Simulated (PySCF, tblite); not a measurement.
# C5H5NS: protonation, NMR shifts

Aim: compute the protonation, NMR shifts of C5H5NS (`S=c1cccc[nH]1`).

Programs: tblite 0.8.0 and PySCF 2.14.0, with routines of our own; each step states its level. All values are computed. Atoms count from 0.

## 1. The starting structure

12 atoms, charge 0, multiplicity 1; geometry from: start built from the parent or by distance geometry.

## 2. Relaxing the molecule with GFN2-xTB

Job settings and geometry (Å):

```
{"job": {"kind": "relax", "xc": "GFN2-xTB", "basis": "xTB"}, "charge": 0, "multiplicity": 1}
S      2.990000     0.259100    -0.012100
C      1.330500     0.121700    -0.026000
C      0.530600     1.218700    -0.011100
C     -0.880100     1.117700    -0.031800
C     -1.462000    -0.150500     0.014800
C     -0.613500    -1.244900     0.005900
N      0.740500    -1.100400     0.000400
H      0.999300     2.229400    -0.021000
H     -1.468700     1.997700    -0.021700
H     -2.538200    -0.237200     0.011100
H     -0.988600    -2.260100     0.019500
H      1.362700    -1.952600     0.019800
```

Launch:

```
$ OMP_NUM_THREADS=1 python redox_run.py task.json out
```

This one command runs all jobs of the session in turn.

What it wrote:

```text
step      E/eV     max force
  0    -527.81944    4.239
  1    -528.01751    1.499
  2    -528.04969    0.397
  3    -528.06045    0.305
  4    -528.07084    0.291
  5    -528.07449    0.180
  6    -528.07645    0.153
  7    -528.07972    0.158
  8    -528.08165    0.103
  9    -528.08228    0.052
 10    -528.08250    0.046
 11    -528.08274    0.048
 12    -528.08295    0.046
 13    -528.08305    0.024
 14    -528.08309    0.012
 15    -528.08310    0.013
 16    -528.08312    0.012
 17    -528.08313    0.008
```

Hardware: 1 thread of Arm Neoverse N1, shared host.

The steps of the relaxation:

```tsv
step	energy from step 0 (eV)	largest force (eV/Å)
0	0.0000	4.2389
1	-0.1981	1.4989
2	-0.2303	0.3967
3	-0.2410	0.3047
4	-0.2514	0.2913
5	-0.2550	0.1804
6	-0.2570	0.1526
7	-0.2603	0.1583
8	-0.2622	0.1025
9	-0.2628	0.0522
10	-0.2631	0.0457
11	-0.2633	0.0478
12	-0.2635	0.0461
13	-0.2636	0.0237
14	-0.2636	0.0118
15	-0.2637	0.0127
16	-0.2637	0.0121
17	-0.2637	0.0075
```

Close pairs (by a distance rule), those that changed most:

```tsv
bond	before (Å)	after (Å)	change (Å)
C1–C2	1.358	1.423	+0.065
C2–C3	1.414	1.359	-0.056
N6–H11	1.055	1.013	-0.042
C2–H7	1.114	1.078	-0.036
C4–C5	1.385	1.359	-0.026
C3–C4	1.396	1.418	+0.022
C3–H8	1.059	1.079	+0.021
C1–N6	1.357	1.376	+0.018
```

The next job starts from the end point, and lists it.

## 3. Infrared spectrum with GFN2-xTB

Job settings and geometry (Å):

```
{"job": {"kind": "ir", "xc": "GFN2-xTB", "basis": "xTB"}, "charge": 0, "multiplicity": 1}
S      3.005069     0.178594    -0.014332
C      1.353878     0.128556    -0.010112
C      0.500966     1.267678    -0.018855
C     -0.850631     1.129776    -0.013883
C     -1.436395    -0.161283     0.001870
C     -0.618307    -1.245904     0.010050
N      0.722569    -1.093567     0.003988
H      0.977094     2.234692    -0.029500
H     -1.490531     1.998954    -0.021104
H     -2.506062    -0.279199     0.007145
H     -0.990681    -2.259207     0.022215
H      1.335429    -1.900461     0.010463
```

What it wrote:

```text
mode    cm-1     km/mol
  1     136.3      3.43
  2     278.8      5.87
  3     331.4      0.10
  4     423.5     10.24
  5     434.0      1.07
  6     582.3      0.25
  7     629.9     15.13
  8     683.0     99.06
  9     744.2      0.33
 10     766.5      8.01
 11     865.9      0.05
 12     884.7      0.72
 13     926.8      0.01
 14     957.9      4.86
 15    1055.6      1.19
 16    1100.0     25.29
 17    1142.7     92.26
 18    1162.5      6.02
 19    1204.6     10.69
 20    1251.3      3.27
 21    1318.7      6.69
 22    1412.0     75.69
 23    1418.1      4.64
 24    1522.0    214.83
 25    1606.3     94.96
 26    3087.5     10.88
 27    3091.8     17.94
 28    3119.6      6.07
 29    3131.1     13.88
 30    3383.5     25.88
ZPE 231.194  H(298)-E 249.114  G(298)-E 152.259 kJ/mol  S 324.85 J/(mol K)
```

Hardware: 1 thread of Arm Neoverse N1, shared host.

The strongest bands and the atoms that carry them (share of the mass-weighted mode):

```tsv
cm⁻¹	km/mol	atoms
683	99.1	H11 75 %
1100	25.3	H9 21 %, C5 15 %, H8 14 %, H11 13 %
1143	92.3	C1 39 %, H11 19 %, H9 13 %
1412	75.7	N6 20 %, C1 20 %, C3 17 %, H11 14 %
1522	214.8	C4 31 %, C3 20 %, C5 18 %, C2 11 %
1606	95.0	C2 25 %, C5 25 %, C3 24 %, C4 16 %
3092	17.9	H8 88 %
3384	25.9	H11 94 %
```

## 4. Single point (C₅H₅NS): PBE0-D3(BJ)/def2-TZVP

Geometry: GFN2-xTB.

The job, as its differences from that of step 3:

```diff
@@ -1,2 +1,2 @@
-{"job": {"kind": "ir", "xc": "GFN2-xTB", "basis": "xTB"}, "charge": 0, "multiplicity": 1}
+{"job": {"kind": "sp", "xc": "PBE0", "basis": "def2-TZVP", "d3": "d3bj", "grid": 2}, "charge": 0, "multiplicity": 1}
 S      3.005069     0.178594    -0.014332
```

What it wrote:

```text
coarse grid: 11216 points
cycle   1  E = -646.1060387727  dE =  1.348e+00  |g| = 4.541e-01  |ddm| = 3.120e+00
cycle   2  E = -645.9533323526  dE =  1.527e-01  |g| = 8.705e-01  |ddm| = 1.743e+00
cycle   3  E = -646.1722250202  dE = -2.189e-01  |g| = 1.395e-01  |ddm| = 1.082e+00
cycle   4  E = -646.1764914990  dE = -4.266e-03  |g| = 5.033e-02  |ddm| = 1.991e-01
cycle   5  E = -646.1770336812  dE = -5.422e-04  |g| = 1.817e-02  |ddm| = 5.602e-02
cycle   6  E = -646.1771202708  dE = -8.659e-05  |g| = 5.447e-03  |ddm| = 2.186e-02
cycle   7  E = -646.1771275128  dE = -7.242e-06  |g| = 1.403e-03  |ddm| = 5.743e-03
final grid: 105640 points
cycle   8  E = -646.1626013063  dE = -5.149e-05  |g| = 1.044e-02  |ddm| = 8.800e-02
cycle   9  E = -646.1625417498  dE =  5.956e-05  |g| = 1.774e-02  |ddm| = 2.299e-02
cycle  10  E = -646.1626253331  dE = -8.358e-05  |g| = 1.867e-03  |ddm| = 1.822e-02
cycle  11  E = -646.1626262247  dE = -8.916e-07  |g| = 6.572e-04  |ddm| = 2.522e-03
cycle  12  E = -646.1626263305  dE = -1.058e-07  |g| = 1.683e-04  |ddm| = 8.478e-04
cycle  13  E = -646.1626263381  dE = -7.652e-09  |g| = 6.944e-05  |ddm| = 2.247e-04
converged SCF energy = -646.1626263381
```

It took 27 s on 1 thread of Arm Neoverse N1, shared host; peak memory 0.72 GiB.

## 5. Relaxing the molecule with GFN2-xTB

This step treats C₅H₆NS+, `[SH+]=c1cccc[nH]1`.

Job settings and geometry (Å):

```
{"job": {"kind": "relax", "xc": "GFN2-xTB", "basis": "xTB"}, "charge": 1, "multiplicity": 1}
S      3.021300     0.172500    -0.019600
C      1.343100     0.137200    -0.033100
C      0.518400     1.260100    -0.015700
C     -0.853100     1.144400    -0.034500
C     -1.439600    -0.165100     0.013200
C     -0.629300    -1.247600     0.001300
N      0.723000    -1.087700    -0.007000
H      0.988500     2.243700    -0.024500
H     -1.481500     1.992100    -0.022300
H     -2.515400    -0.281900     0.012400
H     -0.997600    -2.263200     0.015300
H      1.327000    -1.907200     0.010300
H      3.494900     0.137600    -1.282900
```

What it wrote:

```text
step      E/eV     max force
  0    -529.86850    3.194
  1    -530.09000    1.115
  2    -530.13149    0.564
  3    -530.15388    0.472
  4    -530.16631    0.405
  5    -530.17637    0.309
  6    -530.18438    0.231
  7    -530.19063    0.251
  8    -530.19587    0.197
  9    -530.19970    0.131
 10    -530.20165    0.111
 11    -530.20287    0.125
 12    -530.20407    0.099
 13    -530.20506    0.074
 14    -530.20569    0.074
 15    -530.20628    0.085
 16    -530.20739    0.117
 17    -530.20998    0.173
 18    -530.21488    0.248
 19    -530.21980    0.286
 20    -530.22991    0.278
 21    -530.23670    0.262
 22    -530.25244    0.507
 23    -530.25112    0.862
 24    -530.28742    0.703
 25    -530.31315    0.425
 26    -530.34513    0.804
 27    -530.37816    0.659
 28    -530.40834    0.460
 29    -530.44398    0.409
 30    -530.46992    0.363
 31    -530.42252    1.417
 32    -530.49523    0.392
 33    -530.50562    0.329
 34    -530.53030    0.311
 35    -530.53413    0.178
 36    -530.54016    0.183
 37    -530.54740    0.214
 38    -530.55403    0.227
 39    -530.55926    0.216
 40    -530.56392    0.217
 41    -530.56786    0.229
 42    -530.57166    0.189
 43    -530.57562    0.183
 44    -530.57950    0.203
 45    -530.58333    0.156
 46    -530.58652    0.109
 47    -530.58846    0.113
 48    -530.59018    0.110
 49    -530.59254    0.117
 50    -530.59490    0.102
 51    -530.59651    0.076
 52    -530.59716    0.076
 53    -530.59753    0.063
 54    -530.59803    0.049
 55    -530.59854    0.046
 56    -530.59898    0.051
 57    -530.59935    0.045
 58    -530.59965    0.034
 59    -530.59984    0.028
 60    -530.59994    0.028
 61    -530.60001    0.025
 62    -530.60011    0.020
 63    -530.60020    0.022
 64    -530.60025    0.013
 65    -530.60027    0.009
```

Hardware: 1 thread of Arm Neoverse N1, shared host.

Relaxation path: (not every step is listed)

```tsv
step	energy from step 0 (eV)	largest force (eV/Å)
0	0.0000	3.1944
1	-0.2215	1.1148
2	-0.2630	0.5639
3	-0.2854	0.4719
4	-0.2978	0.4047
5	-0.3079	0.3086
6	-0.3159	0.2309
7	-0.3221	0.2505
8	-0.3274	0.1966
13	-0.3366	0.0738
18	-0.3464	0.2481
23	-0.3826	0.8624
28	-0.5398	0.4601
33	-0.6371	0.3293
38	-0.6855	0.2266
43	-0.7071	0.1827
48	-0.7217	0.1098
53	-0.7290	0.0631
58	-0.7311	0.0339
60	-0.7314	0.0280
61	-0.7315	0.0253
62	-0.7316	0.0203
63	-0.7317	0.0220
64	-0.7317	0.0135
65	-0.7318	0.0093
```

Distances of close pairs at the start and the end, largest changes first:

```tsv
bond	before (Å)	after (Å)	change (Å)
S0–C1	1.679	1.732	+0.054
C3–C4	1.436	1.400	-0.035
C3–H8	1.055	1.079	+0.024
C1–N6	1.373	1.350	-0.023
C4–C5	1.352	1.371	+0.019
C5–N6	1.362	1.344	-0.017
S0–H12	1.350	1.333	-0.017
C2–H7	1.090	1.078	-0.012
```

The end geometry stands in the next job.

## 6. Harmonic vibrations with GFN2-xTB

Job settings and geometry (Å):

```
{"job": {"kind": "ir", "xc": "GFN2-xTB", "basis": "xTB"}, "charge": 1, "multiplicity": 1}
S      3.061115    -0.152266    -0.348053
C      1.338478    -0.046100    -0.197702
C      0.598029     1.140585    -0.244243
C     -0.773369     1.092796    -0.116670
C     -1.419053    -0.137182     0.060439
C     -0.661254    -1.278877     0.101806
N      0.675162    -1.208988    -0.026129
H      1.105629     2.082298    -0.380069
H     -1.348998     2.005024    -0.154060
H     -2.490041    -0.189092     0.164582
H     -1.091969    -2.259571     0.235224
H      1.220217    -2.067799     0.005865
H      3.285714     1.153982    -0.487958
```

What it wrote:

```text
mode    cm-1     km/mol
  1     158.2      1.01
  2     269.4      4.33
  3     306.0     32.56
  4     348.5      8.31
  5     418.0      1.14
  6     442.5     12.58
  7     587.8      0.13
  8     657.9      1.39
  9     710.6      7.05
 10     734.4    148.17
 11     807.4      0.75
 12     861.7     28.72
 13     879.7      0.41
 14     912.8      0.28
 15     939.6      0.09
 16     974.0      4.57
 17    1075.8      2.11
 18    1103.8     39.53
 19    1125.3     48.92
 20    1161.2      1.83
 21    1208.4      2.28
 22    1265.1     10.55
 23    1336.3     30.69
 24    1386.6      7.63
 25    1431.2    128.66
 26    1533.3    105.82
 27    1568.8     78.55
 28    2430.8     38.53
 29    3100.9      8.11
 30    3102.9      2.56
 31    3114.0      7.11
 32    3129.1     17.79
 33    3330.2     78.13
ZPE 253.681  H(298)-E 272.586  G(298)-E 174.176 kJ/mol  S 330.07 J/(mol K)
```

The strongest bands and the atoms that carry them (share of the mass-weighted mode):

```tsv
cm⁻¹	km/mol	atoms
734	148.2	H11 45 %, H9 14 %
1104	39.5	H9 27 %, C1 20 %, H7 16 %, C5 15 %
1125	48.9	C1 37 %, H9 17 %, H11 16 %
1431	128.7	C1 19 %, H11 17 %, C2 16 %, C3 12 %
1533	105.8	C4 25 %, C3 24 %, N6 19 %, C1 13 %
1569	78.5	C5 29 %, C2 23 %, C4 17 %, C3 15 %
2431	38.5	H12 97 %
3330	78.1	H11 93 %
```

## 7. Single point (C5H6NS+, [SH+]=c1cccc[nH]1, multiplicity 1): PBE0-D3(BJ)/def2-TZVP

Geometry: GFN2-xTB.

The job, as its differences from that of step 6:

```diff
@@ -1,2 +1,2 @@
-{"job": {"kind": "ir", "xc": "GFN2-xTB", "basis": "xTB"}, "charge": 1, "multiplicity": 1}
+{"job": {"kind": "sp", "xc": "PBE0", "basis": "def2-TZVP", "d3": "d3bj", "grid": 2}, "charge": 1, "multiplicity": 1}
 S      3.061115    -0.152266    -0.348053
```

What it wrote:

```text
coarse grid: 11840 points
cycle   1  E = -646.4966614758  dE =  1.588e+00  |g| = 3.958e-01  |ddm| = 3.097e+00
cycle   2  E = -646.4132318874  dE =  8.343e-02  |g| = 7.014e-01  |ddm| = 9.912e-01
cycle   3  E = -646.5405852432  dE = -1.274e-01  |g| = 6.076e-02  |ddm| = 5.048e-01
cycle   4  E = -646.5411854570  dE = -6.002e-04  |g| = 3.748e-02  |ddm| = 9.156e-02
cycle   5  E = -646.5415071918  dE = -3.217e-04  |g| = 6.650e-03  |ddm| = 2.701e-02
cycle   6  E = -646.5415167733  dE = -9.581e-06  |g| = 2.568e-03  |ddm| = 8.373e-03
final grid: 111016 points
cycle   7  E = -646.5266588590  dE = -6.124e-05  |g| = 9.660e-03  |ddm| = 1.250e-01
cycle   8  E = -646.5266394682  dE =  1.939e-05  |g| = 1.260e-02  |ddm| = 2.177e-02
cycle   9  E = -646.5266785319  dE = -3.906e-05  |g| = 1.521e-03  |ddm| = 1.287e-02
cycle  10  E = -646.5266789964  dE = -4.645e-07  |g| = 6.509e-04  |ddm| = 1.397e-03
cycle  11  E = -646.5266791147  dE = -1.183e-07  |g| = 1.106e-04  |ddm| = 5.830e-04
cycle  12  E = -646.5266791173  dE = -2.652e-09  |g| = 4.890e-05  |ddm| = 1.304e-04
converged SCF energy = -646.5266791173
```

It took 29 s on 1 thread of Arm Neoverse N1, shared host; peak memory 0.74 GiB.

## 8. Single point (C5H5NS): PBE0-D3(BJ)/def2-TZVP in 1,4-dioxane

Geometry: GFN2-xTB.

Job settings and geometry (Å):

```
{"job": {"kind": "sp", "xc": "PBE0", "basis": "def2-TZVP", "d3": "d3bj", "grid": 2, "solvent": "1,4-dioxane"}, "charge": 0, "multiplicity": 1}
S      3.005069     0.178594    -0.014332
C      1.353878     0.128556    -0.010112
C      0.500966     1.267678    -0.018855
C     -0.850631     1.129776    -0.013883
C     -1.436395    -0.161283     0.001870
C     -0.618307    -1.245904     0.010050
N      0.722569    -1.093567     0.003988
H      0.977094     2.234692    -0.029500
H     -1.490531     1.998954    -0.021104
H     -2.506062    -0.279199     0.007145
H     -0.990681    -2.259207     0.022215
H      1.335429    -1.900461     0.010463
```

What it wrote:

```text
final grid: 105640 points
cycle   1  E = -646.1697998975  dE = -4.104e-04  |g| = 3.994e-02  |ddm| = 2.956e-01
cycle   2  E = -646.1689613127  dE =  8.386e-04  |g| = 6.855e-02  |ddm| = 1.515e-01
cycle   3  E = -646.1703372690  dE = -1.376e-03  |g| = 6.130e-03  |ddm| = 7.126e-02
cycle   4  E = -646.1703459126  dE = -8.644e-06  |g| = 2.135e-03  |ddm| = 7.547e-03
cycle   5  E = -646.1703468072  dE = -8.947e-07  |g| = 8.877e-04  |ddm| = 3.155e-03
cycle   6  E = -646.1703469898  dE = -1.826e-07  |g| = 3.158e-04  |ddm| = 9.948e-04
cycle   7  E = -646.1703470139  dE = -2.403e-08  |g| = 1.226e-04  |ddm| = 4.164e-04
cycle   8  E = -646.1703470180  dE = -4.127e-09  |g| = 3.289e-05  |ddm| = 1.636e-04
converged SCF energy = -646.1703470180
```

Run time: 26 s. Hardware: 1 thread of Arm Neoverse N1, shared host; peak memory 0.77 GiB.

## 9. Single point (C₅H₆NS+, [SH+]=c1cccc[nH]1, multiplicity 1): PBE0-D3(BJ)/def2-TZVP in 1,4-dioxane

Geometry: GFN2-xTB.

Job settings and geometry (Å):

```
{"job": {"kind": "sp", "xc": "PBE0", "basis": "def2-TZVP", "d3": "d3bj", "grid": 2, "solvent": "1,4-dioxane"}, "charge": 1, "multiplicity": 1}
S      3.061115    -0.152266    -0.348053
C      1.338478    -0.046100    -0.197702
C      0.598029     1.140585    -0.244243
C     -0.773369     1.092796    -0.116670
C     -1.419053    -0.137182     0.060439
C     -0.661254    -1.278877     0.101806
N      0.675162    -1.208988    -0.026129
H      1.105629     2.082298    -0.380069
H     -1.348998     2.005024    -0.154060
H     -2.490041    -0.189092     0.164582
H     -1.091969    -2.259571     0.235224
H      1.220217    -2.067799     0.005865
H      3.285714     1.153982    -0.487958
```

What it wrote:

```text
final grid: 111016 points
cycle   1  E = -646.5763800148  dE = -1.841e-04  |g| = 1.919e-02  |ddm| = 2.313e-01
cycle   2  E = -646.5762020672  dE =  1.779e-04  |g| = 3.317e-02  |ddm| = 3.816e-02
cycle   3  E = -646.5764836479  dE = -2.816e-04  |g| = 2.745e-03  |ddm| = 2.193e-02
cycle   4  E = -646.5764854684  dE = -1.821e-06  |g| = 7.712e-04  |ddm| = 3.567e-03
cycle   5  E = -646.5764856101  dE = -1.417e-07  |g| = 2.521e-04  |ddm| = 9.111e-04
cycle   6  E = -646.5764856260  dE = -1.588e-08  |g| = 9.383e-05  |ddm| = 2.661e-04
cycle   7  E = -646.5764856279  dE = -1.904e-09  |g| = 3.682e-05  |ddm| = 8.242e-05
converged SCF energy = -646.5764856279
```

It took 26 s on 1 thread of Arm Neoverse N1, shared host; peak memory 0.8 GiB.

## 10. Optimising the geometry with GFN2-xTB

This step treats C5H6NS+, `S=C1CC=CC=[NH+]1`.

Job settings and geometry (Å):

```
{"job": {"kind": "relax", "xc": "GFN2-xTB", "basis": "xTB"}, "charge": 1, "multiplicity": 1}
S      3.021300     0.172500    -0.019600
C      1.343100     0.137200    -0.033100
C      0.518400     1.260100    -0.015700
C     -0.853100     1.144400    -0.034500
C     -1.439600    -0.165100     0.013200
C     -0.629300    -1.247600     0.001300
N      0.723000    -1.087700    -0.007000
H      0.988500     2.243700    -0.024500
H     -1.481500     1.992100    -0.022300
H     -2.515400    -0.281900     0.012400
H     -0.997600    -2.263200     0.015300
H      1.327000    -1.907200     0.010300
H      0.594700     1.324700    -1.055600
```

What it wrote:

```text
step      E/eV     max force
  0    -527.84055    5.384
  1    -528.53155    2.314
  2    -528.78544    1.818
  3    -529.07398    1.387
  4    -529.13582    1.057
  5    -529.23184    0.693
  6    -529.26572    0.627
  7    -529.31252    0.466
  8    -529.33448    0.443
  9    -529.35020    0.370
 10    -529.36665    0.333
 11    -529.38559    0.310
 12    -529.39695    0.268
 13    -529.40267    0.195
 14    -529.40587    0.134
 15    -529.40828    0.133
 16    -529.40983    0.095
 17    -529.41068    0.092
 18    -529.41138    0.080
 19    -529.41231    0.112
 20    -529.41335    0.121
 21    -529.41442    0.104
 22    -529.41561    0.108
 23    -529.41708    0.113
 24    -529.41857    0.095
 25    -529.41958    0.071
 26    -529.42006    0.041
 27    -529.42035    0.045
 28    -529.42065    0.049
 29    -529.42092    0.045
 30    -529.42107    0.029
 31    -529.42115    0.026
 32    -529.42120    0.017
 33    -529.42123    0.014
 34    -529.42126    0.013
 35    -529.42128    0.014
 36    -529.42131    0.021
 37    -529.42135    0.021
 38    -529.42138    0.015
 39    -529.42140    0.012
 40    -529.42141    0.012
 41    -529.42143    0.011
 42    -529.42145    0.015
 43    -529.42149    0.017
 44    -529.42153    0.016
 45    -529.42156    0.014
 46    -529.42158    0.013
 47    -529.42161    0.014
 48    -529.42163    0.016
 49    -529.42165    0.016
 50    -529.42168    0.016
 51    -529.42172    0.020
 52    -529.42177    0.021
 53    -529.42180    0.016
 54    -529.42183    0.012
 55    -529.42185    0.012
 56    -529.42187    0.015
 57    -529.42188    0.011
 58    -529.42189    0.005
```

Hardware: 1 thread of Arm Neoverse N1, shared host.

Step by step: (not every step is listed)

```tsv
step	energy from step 0 (eV)	largest force (eV/Å)
0	0.0000	5.3842
1	-0.6910	2.3138
2	-0.9449	1.8181
3	-1.2334	1.3875
4	-1.2953	1.0572
5	-1.3913	0.6932
6	-1.4252	0.6275
7	-1.4720	0.4657
8	-1.4939	0.4431
12	-1.5564	0.2680
16	-1.5693	0.0948
20	-1.5728	0.1213
24	-1.5780	0.0954
28	-1.5801	0.0489
32	-1.5806	0.0169
36	-1.5808	0.0213
40	-1.5809	0.0121
44	-1.5810	0.0157
48	-1.5811	0.0157
52	-1.5812	0.0212
53	-1.5812	0.0162
54	-1.5813	0.0116
55	-1.5813	0.0122
56	-1.5813	0.0150
57	-1.5813	0.0112
58	-1.5813	0.0046
```

Distances of close pairs at the start and the end, largest changes first:

```tsv
bond	before (Å)	after (Å)	change (Å)
C1–C2	1.393	1.499	+0.105
C2–C3	1.376	1.474	+0.098
C3–C4	1.436	1.357	-0.078
C2–H12	1.045	1.103	+0.058
C4–C5	1.352	1.410	+0.058
S0–C1	1.679	1.624	-0.054
C5–N6	1.362	1.313	-0.048
C3–H8	1.055	1.081	+0.025
```

The final coordinates are the input of the step that follows.

## 11. Harmonic vibrations with GFN2-xTB

Job settings and geometry (Å):

```
{"job": {"kind": "ir", "xc": "GFN2-xTB", "basis": "xTB"}, "charge": 1, "multiplicity": 1}
S      2.991053     0.098198     0.150898
C      1.384857     0.087141    -0.089898
C      0.539395     1.304011    -0.313431
C     -0.904434     1.099338    -0.097437
C     -1.439072    -0.139950     0.045691
C     -0.587434    -1.263722     0.028401
N      0.715234    -1.131796    -0.075338
H      0.913384     2.142167     0.288173
H     -1.530270     1.979773    -0.062499
H     -2.497379    -0.290270     0.184851
H     -0.992022    -2.262487     0.132537
H      1.323034    -1.948939    -0.000498
H      0.683188     1.648475    -1.351190
```

What it wrote:

```text
mode    cm-1     km/mol
  1      80.6     10.18
  2     221.9      3.10
  3     292.9      1.96
  4     381.7     20.24
  5     427.6      2.09
  6     488.4      7.91
  7     558.1      2.01
  8     696.5    144.13
  9     724.9      3.79
 10     797.8     10.75
 11     854.1     19.48
 12     915.6      6.84
 13     919.1      3.83
 14     924.2      1.58
 15     999.7     26.56
 16    1055.6      6.14
 17    1069.2      5.58
 18    1116.6      2.65
 19    1161.7      6.74
 20    1170.2      3.82
 21    1241.3      2.85
 22    1280.0      1.02
 23    1321.2    105.71
 24    1347.0     71.68
 25    1382.8     21.17
 26    1458.4    201.33
 27    1571.8     41.63
 28    2848.1     26.29
 29    2938.4     19.98
 30    3066.6     24.43
 31    3084.6     11.84
 32    3121.2     20.08
 33    3276.7     81.50
ZPE 255.968  H(298)-E 275.040  G(298)-E 175.797 kJ/mol  S 332.86 J/(mol K)
```

The strongest bands and the atoms that carry them (share of the mass-weighted mode):

```tsv
cm⁻¹	km/mol	atoms
696	144.1	H8 25 %, H11 16 %, H9 16 %, H10 11 %
1000	26.6	C2 21 %, C3 20 %, H7 17 %, H12 10 %
1321	105.7	H7 25 %, H12 21 %, C2 18 %, C1 11 %
1347	71.7	H7 37 %, H12 24 %, C2 17 %
1458	201.3	C5 48 %, C4 23 %, N6 14 %
1572	41.6	C3 37 %, C4 32 %, C5 13 %
2848	26.3	H12 86 %
3277	81.5	H11 93 %
```

(Part 1 of 4 ends here.)
